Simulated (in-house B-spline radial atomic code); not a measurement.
# Bh²⁺: a test of the knot spacing (logarithmic)

How far can the knot spacing (logarithmic) be changed before the Bh²⁺ run goes wrong?

Method: non-relativistic PBE, spin-polarised, spherical fractional occupations, point nucleus, basis-set limit. Code: in-house B-spline radial atomic code version 1.

### Step 1. The system

* element: bohrium (Z = 107)
* charge: +2
* electrons: 105
* configuration: [Rn] 5f14 6d4 7s1
* Hamiltonian: non-relativistic
* nucleus: point

The outer shells:

[Rn] 5f14 6d4 7s1
```
[Rn] core
5f [↑↓][↑↓][↑↓][↑↓][↑↓][↑↓][↑↓]
6d [↑ ][↑ ][↑ ][↑ ][  ]
7s [↑ ]
```

Where spins are not typed, each open shell is filled with up spins first.

A run counts as converged when the orbital gradient is under the tolerance times 107 hartree (or under the basis's noise floor) and the energy moved by less than 1e-8 hartree times the root of its size. Energy differences under 1e-04 hartree are noise.

### Step 2. Reference run with standard settings

Settings, as recorded:

```ini
Z = 107
electrons = 105.0
configuration = [Rn] 5f14 6d4 7s1
hamiltonian = nr
method = pbe,pbe
spin_polarised = True
knot_spacing = 0.22
spline_order = 8
gauss_points = 12
box_radius = 22.22
max_iterations = 70
damping = 0.5
damped_steps = 3
diis_vectors = 10
tolerance = 1e-08
start = Thomas-Fermi
```

Command:

```bash
$ python run_scf.py task.json out
```

One command runs all members of the session, one after another, from task.json.

From the run's result record (rounded, not every field):

```text
{
  "status": "converged",
  "scf [iteration, energy, orbital gradient]": [
    [1, -36730.5243165, 1.46],
    [2, -36729.6539903, 0.547],
    [3, -36738.3890991, 0.0611],
    [4, -36738.4469426, 0.0123],
    [5, -36738.4492168, 0.00608],
    [6, -36738.4505277, 0.00398],
    [7, -36738.4509106, 0.000324],
    [8, -36738.4509128, 8.32e-05],
    [9, -36738.450913, 1.63e-06],
    [10, -36738.450913, 2.18e-07]
  ],
  "energy [hartree]": {"total": -36738.450913, "kinetic": 36732.1870334, "nuclear": -87072.9944938, "coulomb": 14160.0013417, "xc": -557.644794306},
  "orbitals [hartree, bohr; first row names the columns]": [
    ["name", "occ", "eps", "<r>"],
    ["1s up", 1.0, -5052.5997, 0.014118],
    ["1s down", 1.0, -5052.5994, 0.014118],
    ["2s up", 1.0, -904.17916, 0.058757],
    ["2s down", 1.0, -904.17376, 0.058757],
    ["2p up", 3.0, -879.24236, 0.049459],
    ["2p down", 3.0, -879.23813, 0.049459],
    ["3s up", 1.0, -240.02683, 0.14461],
    ["3s down", 1.0, -240.02486, 0.14461],
    ["3p up", 3.0, -227.40866, 0.13662],
    ["3p down", 3.0, -227.40683, 0.13662],
    ["3d up", 5.0, -203.82234, 0.11766],
    ["3d down", 5.0, -203.81918, 0.11766],
    ["4s up", 1.0, -66.122288, 0.30053],
    ["4s down", 1.0, -66.119155, 0.30052],
    ["4p up", 3.0, -59.983768, 0.29776],
    ["4p down", 3.0, -59.980356, 0.29776],
    ["4d up", 5.0, -48.455935, 0.28946],
    ["4d down", 5.0, -48.451764, 0.28946],
    ["5s up", 1.0, -15.775847, 0.59547],
    ["5s down", 1.0, -15.768359, 0.59549],
    ["5p up", 3.0, -13.162071, 0.61214],
    ["5p down", 3.0, -13.154667, 0.61212],
    ["4f up", 7.0, -32.244306, 0.26858],
    ["4f down", 7.0, -32.240379, 0.26857],
    ["5d up", 5.0, -8.4503065, 0.65414],
    ["5d down", 5.0, -8.4421744, 0.65383],
    ["6s up", 1.0, -2.8940941, 1.2997],
    ["6s down", 1.0, -2.8190978, 1.289],
    ["6p up", 3.0, -2.1037713, 1.4278],
    ["6p down", 3.0, -2.0161553, 1.4147],
    ["5f up", 7.0, -2.5902892, 0.78903],
    ["5f down", 7.0, -2.5735166, 0.78471],
    ["6d up", 4.0, -0.9228105, 1.8893],
    ["7s up", 1.0, -0.67728086, 3.0909]
  ],
  "sum_r [bohr^k]": {"-1": 813.7663, "1": 55.95457, "2": 65.80824},
  "density_at_nucleus [bohr^-3]": 888706.0,
  "spin_density_at_nucleus [bohr^-3]": 21.48146,
  "mass_velocity [hartree]": -11418.79,
  "darwin [hartree]": 7954.126
}
```

Run time: 0.31 s. Hardware: 1 thread, shared host.

### Step 3. Knot spacing (logarithmic) 0.1

Settings: those of step 2 with these lines changed.

```diff
@@ -6,3 +6,3 @@
 spin_polarised = True
-knot_spacing = 0.22
+knot_spacing = 0.1
 spline_order = 8
```

Results of the run:

```text
{
  "status": "converged",
  "scf [iteration, energy, orbital gradient]": [
    [1, -36730.5244058, 0.673],
    [2, -36729.6538184, 0.263],
    [3, -36738.3891444, 0.0291],
    [4, -36738.4469868, 0.00582],
    [5, -36738.4492606, 0.00281],
    [6, -36738.450571, 0.00186],
    [7, -36738.4509545, 0.000146],
    [8, -36738.4509567, 3.84e-05],
    [9, -36738.4509569, 8.64e-07]
  ],
  "energy [hartree]": {"total": -36738.4509569, "kinetic": 36732.1865142, "nuclear": -87072.993969, "coulomb": 14160.0013734, "xc": -557.644875459},
  "orbitals [hartree, bohr; first row names the columns]": [
    ["name", "occ", "eps", "<r>"],
    ["1s up", 1.0, -5052.5997, 0.014118],
    ["1s down", 1.0, -5052.5994, 0.014118],
    ["2s up", 1.0, -904.17916, 0.058757],
    ["2s down", 1.0, -904.17377, 0.058757],
    ["2p up", 3.0, -879.24236, 0.049459],
    ["2p down", 3.0, -879.23814, 0.049459],
    ["3s up", 1.0, -240.02684, 0.14461],
    ["3s down", 1.0, -240.02486, 0.14461],
    ["3p up", 3.0, -227.40867, 0.13662],
    ["3p down", 3.0, -227.40683, 0.13662],
    ["3d up", 5.0, -203.82234, 0.11766],
    ["3d down", 5.0, -203.81919, 0.11766],
    ["4s up", 1.0, -66.122289, 0.30053],
    ["4s down", 1.0, -66.119157, 0.30052],
    ["4p up", 3.0, -59.983769, 0.29776],
    ["4p down", 3.0, -59.980357, 0.29776],
    ["4d up", 5.0, -48.455935, 0.28946],
    ["4d down", 5.0, -48.451764, 0.28946],
    ["5s up", 1.0, -15.775847, 0.59547],
    ["5s down", 1.0, -15.768358, 0.59549],
    ["5p up", 3.0, -13.162071, 0.61214],
    ["5p down", 3.0, -13.154666, 0.61212],
    ["4f up", 7.0, -32.244305, 0.26858],
    ["4f down", 7.0, -32.240379, 0.26857],
    ["5d up", 5.0, -8.4503051, 0.65414],
    ["5d down", 5.0, -8.4421731, 0.65383],
    ["6s up", 1.0, -2.8940906, 1.2997],
    ["6s down", 1.0, -2.8190939, 1.2891],
    ["6p up", 3.0, -2.1037683, 1.4278],
    ["6p down", 3.0, -2.0161519, 1.4147],
    ["5f up", 7.0, -2.5902865, 0.78903],
    ["5f down", 7.0, -2.5735139, 0.78471],
    ["6d up", 4.0, -0.92280842, 1.8893],
    ["7s up", 1.0, -0.67727983, 3.0909]
  ],
  "sum_r [bohr^k]": {"-1": 813.7663, "1": 55.95455, "2": 65.80813},
  "energy_minus_base [hartree]": -4.38478528e-05
}
```

Wall time 0.36 s (1 thread, shared host).

energy_minus_base is the energy less that of the reference run.

### Step 4. Knot spacing (logarithmic) 0.15

Settings: those of step 3 with these lines changed.

```diff
@@ -6,3 +6,3 @@
 spin_polarised = True
-knot_spacing = 0.1
+knot_spacing = 0.15
 spline_order = 8
```

Results of the run:

```text
{
  "status": "converged",
  "scf [iteration, energy, orbital gradient]": [
    [1, -36730.5244493, 0.999],
    [2, -36729.6537565, 0.393],
    [3, -36738.3891426, 0.0428],
    [4, -36738.4469834, 0.00888],
    [5, -36738.4492569, 0.00421],
    [6, -36738.4505676, 0.00276],
    [7, -36738.4509507, 0.00022],
    [8, -36738.4509529, 5.71e-05],
    [9, -36738.4509532, 1.25e-06],
    [10, -36738.4509532, 1.47e-07]
  ],
  "energy [hartree]": {"total": -36738.4509532, "kinetic": 36732.1867958, "nuclear": -87072.9940548, "coulomb": 14160.0011729, "xc": -557.644867024},
  "orbitals [hartree, bohr; first row names the columns]": [
    ["name", "occ", "eps", "<r>"],
    ["1s up", 1.0, -5052.5997, 0.014118],
    ["1s down", 1.0, -5052.5994, 0.014118],
    ["2s up", 1.0, -904.17916, 0.058757],
    ["2s down", 1.0, -904.17377, 0.058757],
    ["2p up", 3.0, -879.24236, 0.049459],
    ["2p down", 3.0, -879.23814, 0.049459],
    ["3s up", 1.0, -240.02684, 0.14461],
    ["3s down", 1.0, -240.02486, 0.14461],
    ["3p up", 3.0, -227.40867, 0.13662],
    ["3p down", 3.0, -227.40683, 0.13662],
    ["3d up", 5.0, -203.82234, 0.11766],
    ["3d down", 5.0, -203.81919, 0.11766],
    ["4s up", 1.0, -66.122291, 0.30053],
    ["4s down", 1.0, -66.119159, 0.30052],
    ["4p up", 3.0, -59.983771, 0.29776],
    ["4p down", 3.0, -59.980359, 0.29776],
    ["4d up", 5.0, -48.455938, 0.28946],
    ["4d down", 5.0, -48.451766, 0.28946],
    ["5s up", 1.0, -15.77585, 0.59547],
    ["5s down", 1.0, -15.768361, 0.59549],
    ["5p up", 3.0, -13.162074, 0.61214],
    ["5p down", 3.0, -13.154669, 0.61212],
    ["4f up", 7.0, -32.244307, 0.26858],
    ["4f down", 7.0, -32.240381, 0.26857],
    ["5d up", 5.0, -8.450308, 0.65414],
    ["5d down", 5.0, -8.442176, 0.65383],
    ["6s up", 1.0, -2.8940935, 1.2997],
    ["6s down", 1.0, -2.8190973, 1.289],
    ["6p up", 3.0, -2.1037711, 1.4278],
    ["6p down", 3.0, -2.016155, 1.4147],
    ["5f up", 7.0, -2.5902897, 0.78903],
    ["5f down", 7.0, -2.5735172, 0.78471],
    ["6d up", 4.0, -0.92281055, 1.8893],
    ["7s up", 1.0, -0.67728085, 3.0909]
  ],
  "sum_r [bohr^k]": {"-1": 813.7663, "1": 55.95457, "2": 65.80823},
  "energy_minus_base [hartree]": -4.01157158e-05
}
```

Run time: 0.23 s. Hardware: 1 thread, shared host.

### Step 5. Knot spacing (logarithmic) 0.3

Settings: those of step 4 with these lines changed.

```diff
@@ -6,3 +6,3 @@
 spin_polarised = True
-knot_spacing = 0.15
+knot_spacing = 0.3
 spline_order = 8
```

Results of the run:

```text
{
  "status": "converged",
  "scf [iteration, energy, orbital gradient]": [
    [1, -36730.5236136, 1.95],
    [2, -36729.6544814, 0.717],
    [3, -36738.3883372, 0.0816],
    [4, -36738.4461841, 0.0177],
    [5, -36738.4484608, 0.00861],
    [6, -36738.4497719, 0.00543],
    [7, -36738.4501543, 0.000443],
    [8, -36738.4501566, 0.000114],
    [9, -36738.4501568, 2.19e-06],
    [10, -36738.4501568, 2.85e-07]
  ],
  "energy [hartree]": {"total": -36738.4501568, "kinetic": 36732.1854034, "nuclear": -87072.9884864, "coulomb": 14159.9970048, "xc": -557.644078614},
  "orbitals [hartree, bohr; first row names the columns]": [
    ["name", "occ", "eps", "<r>"],
    ["1s up", 1.0, -5052.5997, 0.014118],
    ["1s down", 1.0, -5052.5994, 0.014118],
    ["2s up", 1.0, -904.17921, 0.058757],
    ["2s down", 1.0, -904.17381, 0.058757],
    ["2p up", 3.0, -879.24241, 0.049459],
    ["2p down", 3.0, -879.23819, 0.049459],
    ["3s up", 1.0, -240.02688, 0.14461],
    ["3s down", 1.0, -240.02491, 0.14461],
    ["3p up", 3.0, -227.40872, 0.13662],
    ["3p down", 3.0, -227.40688, 0.13662],
    ["3d up", 5.0, -203.8224, 0.11766],
    ["3d down", 5.0, -203.81924, 0.11766],
    ["4s up", 1.0, -66.122329, 0.30053],
    ["4s down", 1.0, -66.119196, 0.30053],
    ["4p up", 3.0, -59.983824, 0.29776],
    ["4p down", 3.0, -59.980411, 0.29776],
    ["4d up", 5.0, -48.456004, 0.28946],
    ["4d down", 5.0, -48.451831, 0.28946],
    ["5s up", 1.0, -15.775827, 0.59547],
    ["5s down", 1.0, -15.768339, 0.59549],
    ["5p up", 3.0, -13.16206, 0.61214],
    ["5p down", 3.0, -13.154657, 0.61212],
    ["4f up", 7.0, -32.244375, 0.26858],
    ["4f down", 7.0, -32.240447, 0.26857],
    ["5d up", 5.0, -8.4503059, 0.65414],
    ["5d down", 5.0, -8.4421732, 0.65383],
    ["6s up", 1.0, -2.8940872, 1.2997],
    ["6s down", 1.0, -2.8190941, 1.2891],
    ["6p up", 3.0, -2.1037739, 1.4278],
    ["6p down", 3.0, -2.0161623, 1.4147],
    ["5f up", 7.0, -2.590292, 0.78903],
    ["5f down", 7.0, -2.5735182, 0.78471],
    ["6d up", 4.0, -0.92281602, 1.8893],
    ["7s up", 1.0, -0.6772741, 3.0909]
  ],
  "sum_r [bohr^k]": {"-1": 813.7662, "1": 55.95463, "2": 65.80852},
  "energy_minus_base [hartree]": 0.000756258203
}
```

Run time: 0.14 s. Hardware: 1 thread, shared host.

### Step 6. Knot spacing (logarithmic) 0.4

Settings: those of step 5 with these lines changed.

```diff
@@ -6,3 +6,3 @@
 spin_polarised = True
-knot_spacing = 0.3
+knot_spacing = 0.4
 spline_order = 8
```

Results of the run:

```text
{
  "status": "converged",
  "scf [iteration, energy, orbital gradient]": [
    [1, -36730.4282032, 2.48],
    [2, -36729.5613772, 0.912],
    [3, -36738.3025793, 0.0977],
    [4, -36738.3599567, 0.0209],
    [5, -36738.3622357, 0.01],
    [6, -36738.3635265, 0.00635],
    [7, -36738.363906, 0.000458],
    [8, -36738.3639083, 0.000134],
    [9, -36738.3639085, 2.39e-06],
    [10, -36738.3639085, 3.39e-07]
  ],
  "energy [hartree]": {"total": -36738.3639085, "kinetic": 36732.0619194, "nuclear": -87072.4039497, "coulomb": 14159.5778457, "xc": -557.599723877},
  "orbitals [hartree, bohr; first row names the columns]": [
    ["name", "occ", "eps", "<r>"],
    ["1s up", 1.0, -5052.6051, 0.014118],
    ["1s down", 1.0, -5052.6048, 0.014118],
    ["2s up", 1.0, -904.18361, 0.058758],
    ["2s down", 1.0, -904.17821, 0.058758],
    ["2p up", 3.0, -879.24772, 0.049459],
    ["2p down", 3.0, -879.2435, 0.049459],
    ["3s up", 1.0, -240.03134, 0.14461],
    ["3s down", 1.0, -240.02936, 0.14461],
    ["3p up", 3.0, -227.41425, 0.13663],
    ["3p down", 3.0, -227.41241, 0.13663],
    ["3d up", 5.0, -203.82875, 0.11766],
    ["3d down", 5.0, -203.82559, 0.11766],
    ["4s up", 1.0, -66.120805, 0.30063],
    ["4s down", 1.0, -66.117657, 0.30063],
    ["4p up", 3.0, -59.985945, 0.29782],
    ["4p down", 3.0, -59.98252, 0.29781],
    ["4d up", 5.0, -48.461518, 0.28947],
    ["4d down", 5.0, -48.457338, 0.28946],
    ["5s up", 1.0, -15.774308, 0.59556],
    ["5s down", 1.0, -15.76682, 0.59559],
    ["5p up", 3.0, -13.161761, 0.61221],
    ["5p down", 3.0, -13.154375, 0.61218],
    ["4f up", 7.0, -32.251275, 0.26857],
    ["4f down", 7.0, -32.247344, 0.26856],
    ["5d up", 5.0, -8.4508542, 0.65415],
    ["5d down", 5.0, -8.4427546, 0.65384],
    ["6s up", 1.0, -2.8937085, 1.2998],
    ["6s down", 1.0, -2.8186586, 1.2891],
    ["6p up", 3.0, -2.1036294, 1.4278],
    ["6p down", 3.0, -2.0159788, 1.4148],
    ["5f up", 7.0, -2.590866, 0.78898],
    ["5f down", 7.0, -2.5741048, 0.78465],
    ["6d up", 4.0, -0.92283506, 1.8894],
    ["7s up", 1.0, -0.67725231, 3.0909]
  ],
  "sum_r [bohr^k]": {"-1": 813.7608, "1": 55.95565, "2": 65.81061},
  "energy_minus_base [hartree]": 0.0870045641
}
```

Wall time 0.12 s (1 thread, shared host).

### Step 7. Knot spacing (logarithmic) 0.55

Settings: those of step 6 with these lines changed.

```diff
@@ -6,3 +6,3 @@
 spin_polarised = True
-knot_spacing = 0.4
+knot_spacing = 0.55
 spline_order = 8
```

Results of the run:

```text
{
  "status": "converged",
  "warnings": ["5s up reaches the box edge", "5s down reaches the box edge"],
  "scf [iteration, energy, orbital gradient]": [
    [1, -36713.7066685, 3.22],
    [2, -36713.7927633, 1.3],
    [3, -36723.0455642, 0.0721],
    [4, -36723.0731455, 0.0271],
    [5, -36723.0759851, 0.00889],
    [6, -36723.0763738, 0.00337],
    [7, -36723.0764595, 0.000297],
    [8, -36723.0764599, 0.000161],
    [9, -36723.07646, 3.41e-06],
    [10, -36723.07646, 7.96e-07]
  ],
  "energy [hartree]": {"total": -36723.07646, "kinetic": 36691.9178091, "nuclear": -86961.242558, "coulomb": 14102.1843251, "xc": -555.936036262},
  "orbitals [hartree, bohr; first row names the columns]": [
    ["name", "occ", "eps", "<r>"],
    ["1s up", 1.0, -5053.6066, 0.014119],
    ["1s down", 1.0, -5053.6064, 0.014119],
    ["2s up", 1.0, -905.21844, 0.058765],
    ["2s down", 1.0, -905.21312, 0.058765],
    ["2p up", 3.0, -880.29005, 0.049465],
    ["2p down", 3.0, -880.28589, 0.049465],
    ["3s up", 1.0, -240.47252, 0.14616],
    ["3s down", 1.0, -240.47045, 0.14616],
    ["3p up", 3.0, -228.23508, 0.13746],
    ["3p down", 3.0, -228.23319, 0.13746],
    ["3d up", 5.0, -204.93919, 0.11786],
    ["3d down", 5.0, -204.93606, 0.11786],
    ["4s up", 1.0, -65.699012, 0.31123],
    ["4s down", 1.0, -65.695913, 0.31122],
    ["4p up", 3.0, -60.009065, 0.30468],
    ["4p down", 3.0, -60.005762, 0.30467],
    ["4d up", 5.0, -48.952603, 0.29135],
    ["4d down", 5.0, -48.948633, 0.29134],
    ["5s up", 1.0, -15.41329, 0.61458],
    ["5s down", 1.0, -15.406246, 0.61454],
    ["5p up", 3.0, -13.00874, 0.62245],
    ["5p down", 3.0, -13.001535, 0.62237],
    ["4f up", 7.0, -33.038436, 0.26704],
    ["4f down", 7.0, -33.034739, 0.26704],
    ["5d up", 5.0, -8.4748259, 0.65383],
    ["5d down", 5.0, -8.466503, 0.65348],
    ["6s up", 1.0, -2.8389595, 1.3139],
    ["6s down", 1.0, -2.7624439, 1.3033],
    ["6p up", 3.0, -2.0896661, 1.4343],
    ["6p down", 3.0, -2.0015122, 1.4214],
    ["5f up", 7.0, -2.6405692, 0.782],
    ["5f down", 7.0, -2.6236077, 0.77783],
    ["6d up", 4.0, -0.93169114, 1.8822],
    ["7s up", 1.0, -0.67071659, 3.1143]
  ],
  "sum_r [bohr^k]": {"-1": 812.7219, "1": 56.0871, "2": 66.15427},
  "energy_minus_base [hartree]": 15.374453
}
```

It took 0.11 s on 1 thread, shared host.

It converged, but the warnings show orbitals that are unbound or carry amplitude at the edge of the box (from a small box or a coarse basis), so the numbers can't be trusted as the atom's.

### Step 8. Knot spacing (logarithmic) 0.75

Settings: those of step 7 with these lines changed.

```diff
@@ -6,3 +6,3 @@
 spin_polarised = True
-knot_spacing = 0.55
+knot_spacing = 0.75
 spline_order = 8
```

Results of the run:

```text
{
  "status": "converged",
  "warnings": ["4s up reaches the box edge", "4s down reaches the box edge", "4p up reaches the box edge", "4p down reaches the box edge", "5s up reaches the box edge", "5s down reaches the box edge", "5p up reaches the box edge", "5p down reaches the box edge", "5d up reaches the box edge", "5d down reaches the box edge", "6s up reaches the box edge", "6s down reaches the box edge", "6p up reaches the box edge", "6p down reaches the box edge", "5f up reaches the box edge", "5f down reaches the box edge", "6d up reaches the box edge", "7s up reaches the box edge"],
  "scf [iteration, energy, orbital gradient]": [
    [1, -36648.84635, 3.77],
    [2, -36646.2057085, 1.81],
    [3, -36662.1395489, 0.217],
    [4, -36662.2951816, 0.044],
    [5, -36662.301218, 0.0314],
    [6, -36662.305266, 0.00605],
    [7, -36662.3054237, 0.00018],
    [8, -36662.3054239, 2.32e-05],
    [9, -36662.3054239, 1.33e-05],
    [10, -36662.3054239, 6.4e-06],
    [11, -36662.3054239, 9.09e-08]
  ],
  "energy [hartree]": {"total": -36662.3054239, "kinetic": 37755.7583912, "nuclear": -88053.9626369, "coulomb": 14198.7591609, "xc": -562.860339118},
  "orbitals [hartree, bohr; first row names the columns]": [
    ["name", "occ", "eps", "<r>"],
    ["1s up", 1.0, -5039.6202, 0.014261],
    ["1s down", 1.0, -5039.6197, 0.014261],
    ["2s up", 1.0, -898.955, 0.058754],
    ["2s down", 1.0, -898.94635, 0.058754],
    ["2p up", 3.0, -873.43666, 0.049615],
    ["2p down", 3.0, -873.42994, 0.049615],
    ["3s up", 1.0, -235.01096, 0.14657],
    ["3s down", 1.0, -235.00738, 0.14657],
    ["3p up", 3.0, -224.85904, 0.13696],
    ["3p down", 3.0, -224.85575, 0.13696],
    ["3d up", 5.0, -201.71948, 0.11829],
    ["3d down", 5.0, -201.71419, 0.11829],
    ["4s up", 1.0, -61.947841, 0.31821],
    ["4s down", 1.0, -61.942957, 0.3182],
    ["4p up", 3.0, -58.618481, 0.30447],
    ["4p down", 3.0, -58.6137, 0.30446],
    ["4d up", 5.0, -48.866043, 0.29147],
    ["4d down", 5.0, -48.860519, 0.29146],
    ["5s up", 1.0, -13.603694, 0.67523],
    ["5s down", 1.0, -13.595833, 0.67515],
    ["5p up", 3.0, -12.533266, 0.65161],
    ["5p down", 3.0, -12.525366, 0.65154],
    ["4f up", 7.0, -33.080711, 0.27133],
    ["4f down", 7.0, -33.075585, 0.27132],
    ["5d up", 5.0, -8.9006833, 0.66867],
    ["5d down", 5.0, -8.8917759, 0.66847],
    ["6s up", 1.0, -2.3771256, 1.5316],
    ["6s down", 1.0, -2.2792011, 1.5258],
    ["6p up", 3.0, -1.9978807, 1.5407],
    ["6p down", 3.0, -1.9012892, 1.5339],
    ["5f up", 7.0, -3.3157124, 0.76886],
    ["5f down", 7.0, -3.3012742, 0.76657],
    ["6d up", 4.0, -1.032636, 1.8276],
    ["7s up", 1.0, -0.58710714, 3.5278]
  ],
  "sum_r [bohr^k]": {"-1": 822.9342, "1": 57.73132, "2": 73.4792},
  "energy_minus_base [hartree]": 76.1454891
}
```

Wall time 0.11 s (1 thread, shared host).

It converged, but the warnings show orbitals that are unbound or carry amplitude at the edge of the box (from a small box or a coarse basis), so the numbers can't be trusted as the atom's.

[end of part 1 of 2]
